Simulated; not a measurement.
**Cd2C3: one candidate structure**

Where does Cd2C3 go from the start given, Mg3P2 type (Pn-3m, No. 224)?

Program: an electronic-structure code. Level of theory: DFT PBE, scalar-relativistic, plane waves, PAW. These are calculated values, not measurements.

2 further runs of the same task are left out: 2 set aside as unsound or not needed.

## (1) Starting point

The structure is cubic, space group Pn-3m (No. 224). Conventional cell: a = 5.447 Å, b = 5.447 Å, c = 5.447 Å, α = 90.00°, β = 90.00°, γ = 90.00°. Cd (site symmetry -3m) is surrounded by 6 C at 2.36 Å. C (site symmetry -42m) has 4 Cd at 2.36 Å as nearest neighbours.

As a file:

```xyz
10
Lattice="5.4468 0.0000 0.0000 0.0000 5.4468 0.0000 0.0000 0.0000 5.4468" Properties=species:S:1:pos:R:3 pbc="T T T"
Cd    1.3617    1.3617    1.3617
Cd    1.3617    4.0851    4.0851
Cd    4.0851    4.0851    1.3617
Cd    4.0851    1.3617    4.0851
C     0.0000    2.7234    2.7234
C     0.0000    2.7234    0.0000
C     2.7234    0.0000    2.7234
C     0.0000    0.0000    2.7234
C     2.7234    0.0000    0.0000
C     2.7234    2.7234    0.0000
```

This is candidate A: Mg3P2 type (Pn-3m, No. 224).

## (2) Probe: one point at the start (candidate A)

input.yaml reads:

```yaml
crystal:
  lattice:
    - [5.4468203577, 0.0, 0.0]
    - [0.0, 5.4468203577, 0.0]
    - [0.0, 0.0, 5.4468203577]
  atoms:
    - { symbol: Cd, position: [0.25, 0.25, 0.25] }
    - { symbol: Cd, position: [0.25, 0.75, 0.75] }
    - { symbol: Cd, position: [0.75, 0.75, 0.25] }
    - { symbol: Cd, position: [0.75, 0.25, 0.75] }
    - { symbol: C, position: [0.0, 0.5, 0.5] }
    - { symbol: C, position: [0.0, 0.5, 0.0] }
    - { symbol: C, position: [0.5, 0.0, 0.5] }
    - { symbol: C, position: [0.0, 0.0, 0.5] }
    - { symbol: C, position: [0.5, 0.0, 0.0] }
    - { symbol: C, position: [0.5, 0.5, 0.0] }
basis:
  ecutwfc: 420
kpoints:
  mp_grid: { grid: [4, 4, 4] }
hamiltonian:
  xc: pbe
scf:
  occupations: { method: gaussian, width: 0.1 }
  lower_state_search: "off"
output:
  forces: true
  stress: true
  eigenvalues: true
```

Command:

```
> dft run input.yaml --threads 1 --pin off --max-ram 2560MiB --backend cpu --events-out ev --progress --plain --runs-dir out
```

The log of the run, shortened:

```text
Warning: RAYON_NUM_THREADS=1 ignored (pool sized by the plan → 1); use --threads N
[...]
Pseudopotentials: kind: paw
Pseudopotential: Cd, paw, valence charge 20, recommended cutoff 420 eV (normal), Cd.paw
Pseudopotential: C, paw, valence charge 4, recommended cutoff 420 eV (normal), C.paw
Functional definition: PBE
[...]
Crystal: 10 atoms, lattice volume = 161.595 Å³
Basis set: ecut = 420 eV, 3119 PW (Γ), exchange–correlation on 80×80×80 points (8 copies of the dense FFT grid, shifted against one another)
Bands: 63, of which v1, the nominal top of the filled ones, is band 52 counted from 1 (51 counted from 0)
Symmetry: 48 space group operations
Space group: Pn-3m (ITA 224), of the structure as read, at distance tolerance 5.4e-5 Å
k-points: 10 of 64
[...]
SCF iter   1: F=—  HF=-34497.977612 eV  |F-HF|=—  |Δ(HF+E_count)|=         —  Δρ=4.06e-3  dr2=1.73e-2  ethr=1.77e-3  ⟨swp⟩=6.3  Hψ=2159  notcnv=0
[...]
SCF iter   6: F=-34497.978793 eV  HF=-34497.978793 eV  |F-HF|=1.08e-9  |Δ(HF+E_count)|=   3.25e-8  Δρ=2.62e-6  dr2=8.49e-9  ethr=9.62e-11  ⟨swp⟩=6.7  Hψ=2467  notcnv=0
[...]
SCF converged after 6 iterations
Free energy (F): -34497.978793 eV
[...]
E sigma→0 (E₀):  -34497.968906 eV
Entropy (-TS):   -0.019775 eV (-1.977 meV/atom)
Fermi energy:    8.652786 eV
[...]
--- Forces (eV/Å), atoms counted from 1 ---
  atom   1  Cd     0.00000000     0.00000000     0.00000000
  atom   2  Cd     0.00000000     0.00000000     0.00000000
  atom   3  Cd     0.00000000     0.00000000     0.00000000
  atom   4  Cd     0.00000000    -0.00000000    -0.00000000
  atom   5  C      0.00000000    -0.00000000     0.00000000
  atom   6  C     -0.00000000    -0.00000000     0.00000000
  atom   7  C     -0.00000000     0.00000000    -0.00000000
  atom   8  C      0.00000000    -0.00000000    -0.00000000
[...]
--- Stress (GPa, compression-positive) ---
       -8.751690       0.000000       0.000000
        0.000000      -8.751690       0.000000
       -0.000000       0.000000      -8.751690
  P = ⅓ Tr σ = -8.7517 GPa (-87.517 kbar)
--- Band table (eV; the first three rows and the last of 10) ---
[...]
```

It took 5.5 s on 1 thread of Arm Neoverse V2, shared host; peak memory 0.41 GiB.

The probe gives pressure -8.8 GPa, largest force 0.00 eV/Å, gap on this mesh none (metal). Stress or forces are large, so a loose relaxation on a coarse mesh comes first.

## (3) Rough relaxation on the coarse mesh (candidate A)

input.yaml, as its differences from that of step 2:

```diff
@@ -29 +29,6 @@
   eigenvalues: true
+relax:
+  adjacent_minimum: "off"
+  f_tol: 0.04
+  max_steps: 70
+  cell: { stress_tol: 0.4 }
```

Command:

```
> dft run input.yaml --threads 1 --pin off --max-ram 2560MiB --backend cpu --events-out ev --progress --plain --runs-dir out
```

The log of the run:

```text
Warning: RAYON_NUM_THREADS=1 ignored (pool sized by the plan → 1); use --threads N
Engine: dft, aarch64-unknown-linux-gnu
[... 4 set-up lines as earlier in the session ...]
  parameter kappa = 0.804
  parameter beta = 0.06672455060314922
  exchange = pbe_x(kappa = kappa, mu = beta*pi^2/3)
  correlation = pbe_c(beta = beta)
Crystal: 10 atoms, lattice volume = 161.595 Å³
Basis set: ecut = 420 eV, 3119 PW (Γ), exchange–correlation on 80×80×80 points (8 copies of the dense FFT grid, shifted against one another)
Bands: 63, of which v1, the nominal top of the filled ones, is band 52 counted from 1 (51 counted from 0)
[... 2 set-up lines as earlier in the session ...]
k-points: 10 of 64
Non-local potential: Cd, projectors of the file, l = 0: 3, l = 1: 2, l = 2: 2, l = 3: 1
Non-local potential: C, projectors of the file, l = 0: 2, l = 1: 2, l = 2: 1
PAW form: soft (Blöchl's): semilocal exchange-correlation on the pseudo side does not see the compensation charge
PAW one-centre angular grid: Cd, 590 points (default); XC on 64 Gauss nodes
PAW one-centre angular grid: C, 110 points (default); XC on 64 Gauss nodes
Initial density: superposition of atomic densities (neutral atoms: chi_scale 0, normalization atom), corrected by the library's trained network
Initial wavefunctions: pseudopotential atomic-orbital guess
Functional: x = pbe(κ = 0.804, μ = 0.2195149727645171), c = pbe(β = 0.06672455060314922)
SCF iter   1: F=—  HF=-34497.977612 eV  |F-HF|=—  |Δ(HF+E_count)|=         —  Δρ=4.06e-3  dr2=1.73e-2  ethr=1.77e-3  ⟨swp⟩=6.3  Hψ=2159  notcnv=0
preconditioner: auto → LDOS  [insulator: Δε(μ)=0.113 eV  Ē_g=9.196 eV  σ=0.100 eV  W_gap=0.57  n_scr=32 (ndim 8)  ℏωp=24.8 eV  f_vac=0.066  D(μ)=3.83/eV (n_scr^D=26)  ε∞_Penn≈8.3  β→1.0]
SCF iter   2: F=—  HF=-34497.979783 eV  |F-HF|=—  |Δ(HF+E_count)|=   2.17e-3  Δρ=1.84e-3  dr2=3.87e-3  ethr=1.67e-5  ⟨swp⟩=2.0  Hψ=1090  notcnv=0
SCF iter   3: F=—  HF=-34497.978966 eV  |F-HF|=—  |Δ(HF+E_count)|=   8.18e-4  Δρ=8.70e-4  dr2=8.44e-4  ethr=3.72e-6  ⟨swp⟩=2.0  Hψ=1111  notcnv=0
SCF iter   4: F=—  HF=-34497.978738 eV  |F-HF|=—  |Δ(HF+E_count)|=   2.28e-4  Δρ=1.93e-4  dr2=4.59e-5  ethr=8.12e-7  ⟨swp⟩=2.7  Hψ=1159  notcnv=0
SCF iter   5: F=—  HF=-34497.978793 eV  |F-HF|=—  |Δ(HF+E_count)|=   5.56e-5  Δρ=3.08e-5  dr2=1.31e-6  ethr=4.41e-8  ⟨swp⟩=2.8  Hψ=1247  notcnv=0
SCF iter   6: F=-34497.978793 eV  HF=-34497.978793 eV  |F-HF|=1.12e-9  |Δ(HF+E_count)|=   3.18e-8  Δρ=2.62e-6  dr2=8.51e-9  ethr=9.62e-11  ⟨swp⟩=7.8  Hψ=2631  notcnv=0
SCF 1 converged in 6 iterations: F = -34497.978793 eV  dr2 = 8.51e-9
relax step   1: F+E_penalty+E_count = -34497.97879325 eV  Δ(F+E_penalty+E_count) = +0.000e0 eV  max|allowed force component| = 5.089e-17 eV/Å  Δτ_max = 0.0000 Å  P = -8.752 GPa  Ω = 161.595 Å³  (6 SCF iters, dr2 threshold 1.00e-7 eV, accepted)
Crystal: 10 atoms, lattice volume = 143.473 Å³
Basis set: ecut = 420 eV, 2801 PW (Γ), exchange–correlation on 80×80×80 points (8 copies of the dense FFT grid, shifted against one another)
Initial density: handed on by an earlier stage of this run
Initial wavefunctions: those handed on with the density
iter 1 solved again at ethr=3.43e-4 eV; its pass at ethr=3.10e-3 eV (dr2=3.57e-1 eV) is discarded
SCF iter   1: F=—  HF=-34498.621069 eV  |F-HF|=—  |Δ(HF+E_count)|=         —  Δρ=1.45e-2  dr2=3.69e-1  ethr=3.43e-4  ⟨swp⟩=1.0  Hψ=2667  notcnv=0
preconditioner: auto → LDOS  [insulator: Δε(μ)=0.149 eV  Ē_g=9.646 eV  σ=0.100 eV  W_gap=0.63  n_scr=32 (ndim 8)  ℏωp=26.3 eV  f_vac=0.031  D(μ)=2.56/eV (n_scr^D=18)  ε∞_Penn≈8.4  β→1.0]
SCF iter   2: F=—  HF=-34498.545894 eV  |F-HF|=—  |Δ(HF+E_count)|=   7.52e-2  Δρ=9.11e-3  dr2=8.91e-2  ethr=3.43e-4  ⟨swp⟩=2.0  Hψ=1100  notcnv=0
SCF iter   3: F=—  HF=-34498.521678 eV  |F-HF|=—  |Δ(HF+E_count)|=   2.42e-2  Δρ=3.05e-3  dr2=9.24e-3  ethr=8.57e-5  ⟨swp⟩=2.0  Hψ=1280  notcnv=0  defer=28
SCF iter   4: F=—  HF=-34498.518794 eV  |F-HF|=—  |Δ(HF+E_count)|=   2.88e-3  Δρ=4.31e-4  dr2=1.89e-4  ethr=8.88e-6  ⟨swp⟩=2.9  Hψ=1260  notcnv=0  defer=28
SCF iter   5: F=—  HF=-34498.518756 eV  |F-HF|=—  |Δ(HF+E_count)|=   3.85e-5  Δρ=4.31e-5  dr2=1.94e-6  ethr=1.82e-7  ⟨swp⟩=2.6  Hψ=1183  notcnv=0  defer=28
SCF iter   6: F=-34498.518756 eV  HF=-34498.518756 eV  |F-HF|=4.51e-10  |Δ(HF+E_count)|=   4.27e-7  Δρ=3.32e-6  dr2=1.31e-8  ethr=9.62e-10  ⟨swp⟩=8.5  Hψ=2638  notcnv=0
SCF 2 converged in 6 iterations: F = -34498.518756 eV  dr2 = 1.31e-8
relax step   2: F+E_penalty+E_count = -34498.51875610 eV  Δ(F+E_penalty+E_count) = -5.400e-1 eV  max|allowed force component| = 1.087e-16 eV/Å  Δτ_max = 0.0000 Å  P = +0.763 GPa  Ω = 143.473 Å³  energy of the carried Pulay correction = +2.294e-2 eV  (6 SCF iters, dr2 threshold 1.00e-6 eV, accepted)
Crystal: 10 atoms, lattice volume = 144.774 Å³
iter 1 solved again at ethr=2.03e-6 eV; its pass at ethr=3.10e-3 eV (dr2=2.11e-3 eV) is discarded
SCF iter   1: F=—  HF=-34498.520239 eV  |F-HF|=—  |Δ(HF+E_count)|=         —  Δρ=1.24e-3  dr2=2.84e-3  ethr=2.03e-6  ⟨swp⟩=2.0  Hψ=2577  notcnv=0
preconditioner: auto → LDOS  [insulator: Δε(μ)=0.166 eV  Ē_g=9.805 eV  σ=0.100 eV  W_gap=0.64  n_scr=32 (ndim 8)  ℏωp=26.2 eV  f_vac=0.050  D(μ)=2.36/eV (n_scr^D=18)  ε∞_Penn≈8.1  β→1.0]
SCF iter   2: F=—  HF=-34498.519706 eV  |F-HF|=—  |Δ(HF+E_count)|=   5.32e-4  Δρ=8.82e-4  dr2=8.94e-4  ethr=2.03e-6  ⟨swp⟩=2.0  Hψ=992  notcnv=0
SCF iter   3: F=—  HF=-34498.519432 eV  |F-HF|=—  |Δ(HF+E_count)|=   2.75e-4  Δρ=2.59e-4  dr2=6.90e-5  ethr=8.60e-7  ⟨swp⟩=2.0  Hψ=1107  notcnv=0
SCF iter   4: F=—  HF=-34498.519410 eV  |F-HF|=—  |Δ(HF+E_count)|=   2.12e-5  Δρ=3.27e-5  dr2=1.20e-6  ethr=6.63e-8  ⟨swp⟩=2.9  Hψ=1301  notcnv=0
SCF iter   5: F=-34498.519410 eV  HF=-34498.519410 eV  |F-HF|=4.40e-9  |Δ(HF+E_count)|=   7.19e-8  Δρ=2.99e-6  dr2=9.31e-9  ethr=9.62e-10  ⟨swp⟩=5.1  Hψ=2292  notcnv=0
SCF 3 converged in 5 iterations: F = -34498.519410 eV  dr2 = 9.31e-9
relax step   3: F+E_penalty+E_count = -34498.51941032 eV  Δ(F+E_penalty+E_count) = -6.542e-4 eV  max|allowed force component| = 9.668e-17 eV/Å  Δτ_max = 0.0000 Å  P = -0.167 GPa  Ω = 144.774 Å³  energy of the carried Pulay correction = +2.120e-2 eV  (5 SCF iters, dr2 threshold 1.00e-6 eV, accepted)
Basis set: ecut = 420 eV, 2801 PW (Γ), exchange–correlation on 72×72×72 points (8 copies of the dense FFT grid, shifted against one another)
Initial wavefunctions: pseudopotential atomic-orbital guess (no wavefunctions were taken with the density)
iter 1 solved again at ethr=5.45e-8 eV; its pass at ethr=3.10e-3 eV (dr2=5.67e-5 eV) is discarded
SCF iter   1: F=—  HF=-34498.503861 eV  |F-HF|=—  |Δ(HF+E_count)|=         —  Δρ=3.52e-4  dr2=2.98e-5  ethr=5.45e-8  ⟨swp⟩=3.0  Hψ=3732  notcnv=0
preconditioner: auto → LDOS  [insulator: Δε(μ)=0.168 eV  Ē_g=9.789 eV  σ=0.100 eV  W_gap=0.64  n_scr=32 (ndim 8)  ℏωp=26.2 eV  f_vac=0.050  D(μ)=2.37/eV (n_scr^D=18)  ε∞_Penn≈8.2  β→1.0]
SCF iter   2: F=—  HF=-34498.504097 eV  |F-HF|=—  |Δ(HF+E_count)|=   2.36e-4  Δρ=1.36e-4  dr2=1.74e-5  ethr=2.87e-8  ⟨swp⟩=2.0  Hψ=1152  notcnv=0
SCF iter   3: F=—  HF=-34498.504082 eV  |F-HF|=—  |Δ(HF+E_count)|=   1.48e-5  Δρ=5.65e-5  dr2=3.20e-6  ethr=1.67e-8  ⟨swp⟩=2.0  Hψ=1133  notcnv=0
SCF iter   4: F=—  HF=-34498.504103 eV  |F-HF|=—  |Δ(HF+E_count)|=   2.12e-5  Δρ=1.13e-5  dr2=1.26e-7  ethr=3.08e-9  ⟨swp⟩=2.8  Hψ=1240  notcnv=0
SCF iter   5: F=-34498.504103 eV  HF=-34498.504103 eV  |F-HF|=2.33e-9  |Δ(HF+E_count)|=   2.72e-8  Δρ=1.76e-6  dr2=2.84e-9  ethr=6.15e-12  ⟨swp⟩=2.3  Hψ=2398  notcnv=0
SCF 4 converged in 5 iterations: F = -34498.504103 eV  dr2 = 2.84e-9
relax step   4: F+E_penalty+E_count = -34498.50410330 eV  Δ(F+E_penalty+E_count) = +1.531e-2 eV  max|allowed force component| = 9.912e-17 eV/Å  Δτ_max = 0.0000 Å  P = -0.277 GPa  Ω = 144.774 Å³  stress off target by 2.77e-1 GPa  SCF on the basis re-selected at this cell (its energy is not comparable with the rows above)  (5 SCF iters)
basis re-selected at this cell: Δ(F+E_penalty+E_count) = +1.531e-2 eV, ΔP = -0.110 GPa vs the last step (what re-selecting the basis moved, of the pressure what is left beyond the Pulay correction that the steps carried, after the strain that the cell walked since its last selection, with what the two solves' SCF thresholds leave and, on support functions, any second-order correction that the steps lacked; it is no measure of the basis error at this ecutwfc). The dense FFT grid was sized anew with the basis: this SCF ran on 36×36×36 points, the steps before it on 40×40×40, so part of this shift can come from that change (see relax.cell in the input reference). This SCF's stress stands 2.77e-1 GPa from its target on what of the cell is left free (relax.cell.stress_tol is 4.00e-1 GPa) and its largest allowed force component is 9.91e-17 eV/Å (relax.f_tol is 4.00e-2 eV/Å): within both
SCF converged after 5 iterations
Free energy (F): -34498.504103 eV
Harris-Foulkes:  -34498.504103 eV  (|F-HF|=2.33e-9)
Internal energy: -34498.492240 eV  (E = F + TS)
E sigma→0 (E₀):  -34498.498171 eV
Entropy (-TS):   -0.011864 eV (-1.186 meV/atom)
Fermi energy:    10.332185 eV
--- Per-component energies (eV) ---
  E_band       = -1764.576501
  E_kinetic    = 2491.121008
  E_local      = -14088.322004  (includes V_loc(G=0)·N_el)
  E_nonlocal   = 294.106440
  E_hartree    = 6467.099895
  E_xc         = -984.403250
  E_vxc        = -1229.617737  (∫ρ·V_xc dr)
  E_paw        = -16906.229120  (= ΣΔE_a)
  E_vpaw       = -2166.056142  (= ΣTr[D̂ρ^β])
  E_aug_tail   = 0.000080  (compensation charges beyond the density's cutoff)
  E_ewald      = -11771.865288
  E_smearing   = -0.011864  (= −TS)
  E_closure    = 0.000000  (closes the sum)
  Σ components = -34498.504103   (vs F -34498.504103, Δ=0.00e0)
--- Forces (eV/Å), atoms counted from 1 ---
  atom   1  Cd    -0.00000000    -0.00000000     0.00000000
  atom   2  Cd    -0.00000000    -0.00000000     0.00000000
  atom   3  Cd     0.00000000     0.00000000     0.00000000
  atom   4  Cd    -0.00000000     0.00000000    -0.00000000
  atom   5  C     -0.00000000    -0.00000000     0.00000000
  atom   6  C      0.00000000     0.00000000    -0.00000000
  atom   7  C     -0.00000000    -0.00000000     0.00000000
  atom   8  C      0.00000000     0.00000000    -0.00000000
  atom   9  C      0.00000000    -0.00000000    -0.00000000
  atom  10  C     -0.00000000    -0.00000000     0.00000000
  max |Σ_I F_I| component: 2.14e-17 eV/Å
--- Stress (GPa, compression-positive) ---
       -0.277451       0.000000       0.000000
        0.000000      -0.277451      -0.000000
        0.000000      -0.000000      -0.277451
  P = ⅓ Tr σ = -0.2775 GPa (-2.775 kbar)
--- Band table (eV; the first three rows and the last of 10) ---
  k-point 0: bands = ["-92.0666", "-92.0664", "-92.0664", "-92.0664", "-53.1187", "-53.1187", "-53.1165", "-53.1165", "-53.1165", "-53.1155", "-53.1155", "-53.1155", "-53.0804", "-53.0783", "-53.0783", "-53.0783", "-2.5910", "-0.6038", "-0.6038", "-0.1106", "-0.1106", "1.1567", "1.1567", "1.1567", "1.6091", "1.6091", "1.6091", "1.9362", "1.9362", "1.9362", "2.0715", "2.1662", "2.1662", "2.2258", "2.2258", "2.2258", "2.3208", "2.3208", "2.3208", "2.7131", "5.8883", "5.8883", "5.8883", "6.0300", "6.0300", "6.7448", "6.7448", "6.7448", "8.8248", "8.8248", "8.8248", "11.7389", "11.7389", "11.7389", "12.8033", "12.8033", "12.8033", "13.3734", "13.8961", "13.8961", "13.8961", "14.2377", "16.5587"]
  k-point 1: bands = ["-92.0666", "-92.0664", "-92.0664", "-92.0664", "-53.1184", "-53.1182", "-53.1169", "-53.1164", "-53.1164", "-53.1159", "-53.1156", "-53.1156", "-53.0801", "-53.0786", "-53.0783", "-53.0783", "-2.3391", "-0.6839", "-0.5639", "-0.4522", "-0.2357", "0.6817", "1.2602", "1.2602", "1.6812", "1.6812", "1.7516", "1.8447", "1.8447", "2.1005", "2.1319", "2.1546", "2.1546", "2.1883", "2.2675", "2.2675", "2.2721", "2.2862", "2.3336", "3.2828", "4.6403", "5.4916", "5.8465", "5.8465", "6.6636", "6.9456", "6.9456", "8.4567", "8.8448", "8.8873", "8.8873", "11.0277", "11.0277", "11.2584", "11.9465", "12.8594", "13.0134", "13.0134", "13.8028", "13.8028", "14.3396", "14.8991", "16.6991"]
  k-point 2: bands = ["-92.0665", "-92.0665", "-92.0664", "-92.0664", "-53.1176", "-53.1176", "-53.1171", "-53.1171", "-53.1163", "-53.1163", "-53.1157", "-53.1157", "-53.0793", "-53.0793", "-53.0783", "-53.0783", "-1.6343", "-1.6343", "-0.4363", "-0.4363", "-0.0057", "-0.0057", "1.4474", "1.4474", "1.6440", "1.6440", "1.8056", "1.8056", "1.9584", "1.9584", "2.0457", "2.0457", "2.2282", "2.2282", "2.2343", "2.2343", "2.2421", "2.2421", "3.2887", "3.2887", "4.3749", "4.3749", "5.8134", "5.8134", "7.1070", "7.1070", "8.1758", "8.1758", "9.2149", "9.2149", "10.1898", "10.1898", "10.7086", "10.7086", "11.0321", "11.0321", "13.1800", "13.1800", "13.6851", "13.6851", "15.5344", "15.5344", "17.1122"]
  k-point 9: bands = ["-92.0665", "-92.0665", "-92.0665", "-92.0664", "-53.1185", "-53.1185", "-53.1185", "-53.1157", "-53.1157", "-53.1157", "-53.1156", "-53.1156", "-53.0805", "-53.0782", "-53.0782", "-53.0782", "-1.2993", "-1.2993", "-1.2993", "0.2802", "0.2802", "0.2802", "1.3563", "1.3563", "1.3563", "1.4525", "1.4525", "1.8115", "1.8115", "1.8115", "1.9964", "2.2103", "2.2103", "2.2463", "2.2463", "2.2463", "2.2635", "2.2635", "2.2635", "3.6906", "3.6906", "3.6906", "5.3128", "6.4557", "9.3000", "9.3000", "9.3000", "9.5928", "9.5928", "9.7564", "9.7564", "9.7564", "10.1949", "10.1949", "10.1949", "11.5678", "11.5678", "11.5678", "11.7685", "11.7685", "17.1029", "17.1029", "17.1029"]
--- Relaxed structure (3 steps of the walk, 3 accepted, 1 SCFs on fresh bases) ---
  F+E_penalty+E_count = -34498.50410330 eV   max|allowed force component| = 9.912e-17 eV/Å   (the final SCF, on the basis selected at the relaxed cell)
  cell:  # Å, volume = 144.7742 Å³
    - [5.250858884023156, -3.2098832406453926e-33, 5.1358131850326295e-34]
    - [-3.2098832406453926e-33, 5.250858884023156, 0.0]
    - [8.987673073807101e-34, 0.0, 5.250858884023156]
  atoms:
    - { symbol: Cd, position: [0.25, 0.25, 0.25] }
    - { symbol: Cd, position: [0.25, 0.7500000000000001, 0.7500000000000001] }
    - { symbol: Cd, position: [0.7500000000000001, 0.7500000000000001, 0.25] }
    - { symbol: Cd, position: [0.7500000000000001, 0.25, 0.7500000000000001] }
    - { symbol: C, position: [4.5957683497329445e-34, 0.5, 0.5] }
    - { symbol: C, position: [3.0851467838992256e-35, 0.5, 6.014678045793087e-35] }
    - { symbol: C, position: [0.5, -1.945297615281392e-34, 0.5] }
    - { symbol: C, position: [-1.0469057262958438e-34, -2.659839893838562e-34, 0.5] }
    - { symbol: C, position: [0.5, 2.284866337929485e-34, 2.7734553389358194e-35] }
    - { symbol: C, position: [0.5, 0.5, -5.476929733064496e-35] }
```

Run time: 25 s. Hardware: 1 thread of Arm Neoverse V2, shared host; peak memory 0.43 GiB.

Relaxation path:

```
step  E - E(step 1) (eV/cell)  largest force component (eV/Å)  pressure (GPa)  volume (Å³)
   1                   0.0000                          0.0000           -8.75       161.60
   2                  -0.5400                          0.0000            0.76       143.47
   3                  -0.5406                          0.0000           -0.17       144.77
   4                  -0.5253                          0.0000           -0.28       144.77
```

Step 1 is the start. Step 4 repeats the geometry before it on a plane-wave basis chosen anew for that cell, so its energy need not be comparable with the rows above.

|  | before | after | change |
| --- | --- | --- | --- |
| a (Å) | 5.447 | 5.251 | -3.6 % |
| b (Å) | 5.447 | 5.251 | -3.6 % |
| c (Å) | 5.447 | 5.251 | -3.6 % |
| volume (Å³/atom) | 16.16 | 14.48 | -10.4 % |
| shortest distance (Å) | 2.359 | 2.274 | -3.6 % |
| space group (0.01 Å) | Pn-3m | Pn-3m | same |

The run keeps the 48 symmetry operations of the start, so it could not have lowered the symmetry.

(Part 1 of 2 ends here.)
